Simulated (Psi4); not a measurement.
**B97-3c/def2-mTZVP (density fitting, core potential) run of H2IIn (SMILES [InH2][I])**

What is the electrostatic solvation energy at fixed shape (IEF-PCM, chloroform) of H2IIn at B97-3c/def2-mTZVP (density fitting, core potential)? 

The results are computed with Psi4 1.11.

### Step 1. The molecule

The species is H2IIn (4 atoms), typed as a singlet with charge 0. SMILES: `[InH2][I]`. The shape is that of a PBE0-D4/def2-TZVP optimisation.

Bond lengths: In1–I2 2.673 Å, In1–H3 1.708 Å, In1–H4 1.708 Å. Angles: I2–In1–H3 113.9°, I2–In1–H4 113.9°, H3–In1–H4 132.3°.

### Step 2. A single-point energy at B97-3c/def2-mTZVP (density fitting, core potential)

Input file job.dat:

```
memory 1.6 GB

molecule {
  0 1
  In    -0.303200    -0.035200    -0.104300
  I      2.209100     0.256500     0.760400
  H     -1.007200    -1.535500     0.310400
  H     -0.898700     1.314200    -0.966500
  symmetry c1
  no_reorient
  no_com
}


energy("b97-3c")
print_variables()
```

Started as:

```console
$ psi4 -i job.dat -o job.out -n 1
```

job.out:

```text
Psi4 1.11 release

   => Loading Basis Set <=

    Name: DEF2-MTZVP
    Role: ORBITAL
    Keyword: BASIS

    !!!  WARNING: ECP capability is in beta. Please check occupations closely.  !!!

   => B973C: Empirical Dispersion <=

        s6 =       1.000000
        s8 =       1.500000
        a1 =       0.370000
        a2 =       4.100000
        s9 =       1.000000

         ---------------------------------------------------------
                                   SCF
                              RKS Reference
                        1 Threads,   1525 MiB Core
         ---------------------------------------------------------

  ==> Geometry <==

    Molecular point group: c1
    Full point group: C1

    Geometry (in Angstrom), charge = 0, multiplicity = 1:

[... 82 lines left out ...]
    Weights Tolerance      =       1.00E-15
[... 58 lines left out ...]
   @DF-RKS iter   2:  -485.43659296200843    3.68859e+00   2.43302e-02 ADIIS/DIIS
[... 3 lines left out ...]
   @DF-RKS iter   6:  -489.80553670922899   -4.95863e-03   1.76429e-04 ADIIS/DIIS
[... 3 lines left out ...]
   @DF-RKS iter  10:  -489.80570628647416   -3.52667e-08   3.40968e-07 DIIS
[... 36 lines left out ...]
    Nuclear Repulsion Energy =            124.2502926891101112
[... 3 lines left out ...]
    Empirical Dispersion Energy =          -0.0136273205486321
[... 17 lines left out ...]
 Dipole Y            :        -10.3960782           10.3027868           -0.0932914
[... 27 lines left out ...]
  "SCF TOTAL ENERGY"                   =>    -489.805706286474
[... 5 lines left out ...]
  Array Variable Map:
  ----------------------------------------------------------------------------
  "CURRENT DIPOLE"                     =>      -0.803252328400 ... -0.276351797855 1 by 3
  "SCF DIPOLE"                         =>      -0.803252328400 ... -0.276351797855 1 by 3
  "SCF TOTAL ENERGIES"                 =>    -486.817169049969 ... -489.805706286474 1 by 11

    Psi4 run time: 0:00:03.27
```

Run time: 3.9 s. Hardware: 1 thread of AMD EPYC 9R45 (Zen 5), shared host; peak memory 0.39 GiB.

### Step 3. A single-point energy at B97-3c/def2-mTZVP (density fitting, core potential, IEF-PCM chloroform)

Input file h2iin.xyz:

```xyz
4
H2IIn
In    -0.303200    -0.035200    -0.104300
I      2.209100     0.256500     0.760400
H     -1.007200    -1.535500     0.310400
H     -0.898700     1.314200    -0.966500
```

Input file run.py:

```python
import psi4

psi4.set_memory('1600 MB')
psi4.set_num_threads(1)
psi4.set_output_file('run.log', False)

with open('h2iin.xyz') as f:
    atoms = ''.join(f.readlines()[2:])
geom = psi4.geometry('0 1\n' + atoms + 'symmetry c1\nno_reorient\nno_com')

psi4.set_options({
    'pcm': True,
})
psi4.pcm_helper("""
  Units = Angstrom
  Medium {
    SolverType = IEFPCM
    Solvent = Chloroform
  }
  Cavity {
    Type = GePol
    RadiiSet = UFF
    Scaling = False
    Area = 0.4
    Mode = Implicit
  }
""")

result = psi4.energy('b97-3c')
print('E =', round(result, 9))
for k, v in sorted(psi4.core.scalar_variables().items()):
    print(f'{k:45s} {v:18.10f}')
```

Started as:

```console
$ python run.py
```

run.log:

```text
urer,

    h
    h
    h

    -----------------------------------------------------------------------

    Memory:     1.5 GiB
    Threads:    1
                ecpint, einsums, f̶o̶r̶t̶e̶, gauxc, gcp, g̶d̶m̶a̶, geometric, g̶p̶u̶_̶d̶f̶c̶c̶,
                i̶n̶t̶e̶g̶r̶a̶t̶o̶r̶x̶x̶, i̶p̶i̶, libefp, m̶d̶i̶, m̶p̶2̶d̶, m̶r̶c̶c̶, ooo,
                o̶p̶e̶n̶f̶e̶r̶m̶i̶o̶n̶p̶s̶i̶4̶, pcmsolver, p̶s̶i̶4̶f̶o̶c̶k̶c̶i̶, p̶s̶i̶x̶a̶s̶,
                p̶y̶e̶i̶n̶s̶u̶m̶s̶, r̶e̶s̶p̶, s̶i̶m̶i̶n̶t̶, s̶n̶s̶m̶p̶2̶,
                v̶2̶r̶d̶m̶_̶c̶a̶s̶s̶c̶f̶

  PCM or DDX continuum solvation does not make use of molecular symmetry: further calculations in C1 point group.

   => Loading Basis Set <=

    Name: DEF2-MTZVP
    Role: ORBITAL
    Keyword: BASIS

    !!!  WARNING: ECP capability is in beta. Please check occupations closely.  !!!

   => B973C: Empirical Dispersion <=

[... 200 lines left out ...]
                           Total Energy        Delta E     RMS |[F,P]|
[... 3 lines left out ...]
   @DF-RKS iter   2:  -488.33849440142706    8.24265e-01   2.00456e-02 ADIIS/DIIS
[... 2 lines left out ...]
   @DF-RKS iter   5:  -489.81138471161063   -1.81703e-02   3.27369e-04 ADIIS/DIIS
[... 2 lines left out ...]
   @DF-RKS iter   8:  -489.81203764662786   -2.92219e-07   1.27429e-06 DIIS
[... 27 lines left out ...]
    Final Occupation by Irrep:
[... 10 lines left out ...]
    One-Electron Energy =               -1102.0271248385283798
[... 2 lines left out ...]
    Empirical Dispersion Energy =          -0.0136273205486321
[... 2 lines left out ...]
    Total Energy =                       -489.8120376521590060
[... 1 line left out ...]
Computation Completed

Properties will be evaluated at   0.000000,   0.000000,   0.000000 [a0]

Properties computed using the SCF density matrix

 Multipole Moments:

 ------------------------------------------------------------------------------------
     Multipole            Electronic (a.u.)      Nuclear  (a.u.)        Total (a.u.)
 ------------------------------------------------------------------------------------

 L = 1.  Multiply by 2.5417464519 to convert [e a0] to [Debye]
 Dipole X            :        -89.8722579           88.7309564           -1.1413015
 Dipole Y            :        -10.4353499           10.3027868           -0.1325630
 Dipole Z            :        -30.9374664           30.5447772           -0.3926892
 Magnitude           :                                                    1.2142269

 ------------------------------------------------------------------------------------

	total time  =          4 seconds =       0.07 minutes
```

Standard output:

```text
E = -489.812037652
B973C DISPERSION CORRECTION ENERGY                 -0.0070833028
CURRENT ENERGY                                   -489.8120376522
CURRENT REFERENCE ENERGY                         -489.8120376522
DD SOLVATION ENERGY                                 0.0000000000
DFT FUNCTIONAL TOTAL ENERGY                      -489.7909097251
DFT TOTAL ENERGY                                 -489.8045370456
DFT VV10 ENERGY                                     0.0000000000
DFT XC ENERGY                                     -40.5169663733
DISPERSION CORRECTION ENERGY                       -0.0136273205
GRID ELECTRONS ALPHA                               24.0000012476
GRID ELECTRONS BETA                                24.0000012476
GRID ELECTRONS TOTAL                               48.0000024952
NUCLEAR REPULSION ENERGY                          124.2502926891
ONE-ELECTRON ENERGY                             -1102.0271248385
PCM POLARIZATION ENERGY                            -0.0075006066
PE ENERGY                                           0.0000000000
SCF ITERATION ENERGY                             -489.8120376522
SCF ITERATIONS                                      9.0000000000
SCF TOTAL ENERGY                                 -489.8120376522
TWO-ELECTRON ENERGY                               528.5028887977
XC GRID RADIAL POINTS                              75.0000000000
XC GRID SPHERICAL POINTS                          302.0000000000
XC GRID TOTAL POINTS                            87188.0000000000
```

Run time: 4.8 s. Hardware: 1 thread of AMD EPYC 9R45 (Zen 5), shared host; peak memory 0.4 GiB.

### Step 4. Outcome

At B97-3c/def2-mTZVP (density fitting, core potential):

| quantity | value |
| --- | --- |
| gas phase: total energy | -489.80571 Eh |
| gas phase: dipole moment | 2.17 D |
| gas phase: HOMO energy | -6.15 eV |
| gas phase: LUMO energy | -2.69 eV |
| gas phase: HOMO–LUMO gap | 3.46 eV |
| IEF-PCM, chloroform: total energy | -489.81204 Eh |
| IEF-PCM, chloroform: dipole moment | 3.09 D |
| IEF-PCM, chloroform: HOMO energy | -6.14 eV |
| IEF-PCM, chloroform: LUMO energy | -2.15 eV |
| IEF-PCM, chloroform: HOMO–LUMO gap | 3.99 eV |
| IEF-PCM, chloroform: solvent term in the energy | -19.7 kJ/mol |
| energy change from gas to solvent at fixed shape | -0.172 eV |

The solvent model (IEF-PCM, chloroform) lowers the energy by 0.17 eV (−4.0 kcal/mol) at the same shape. It holds the electrostatic part alone, without cavity or dispersion terms.
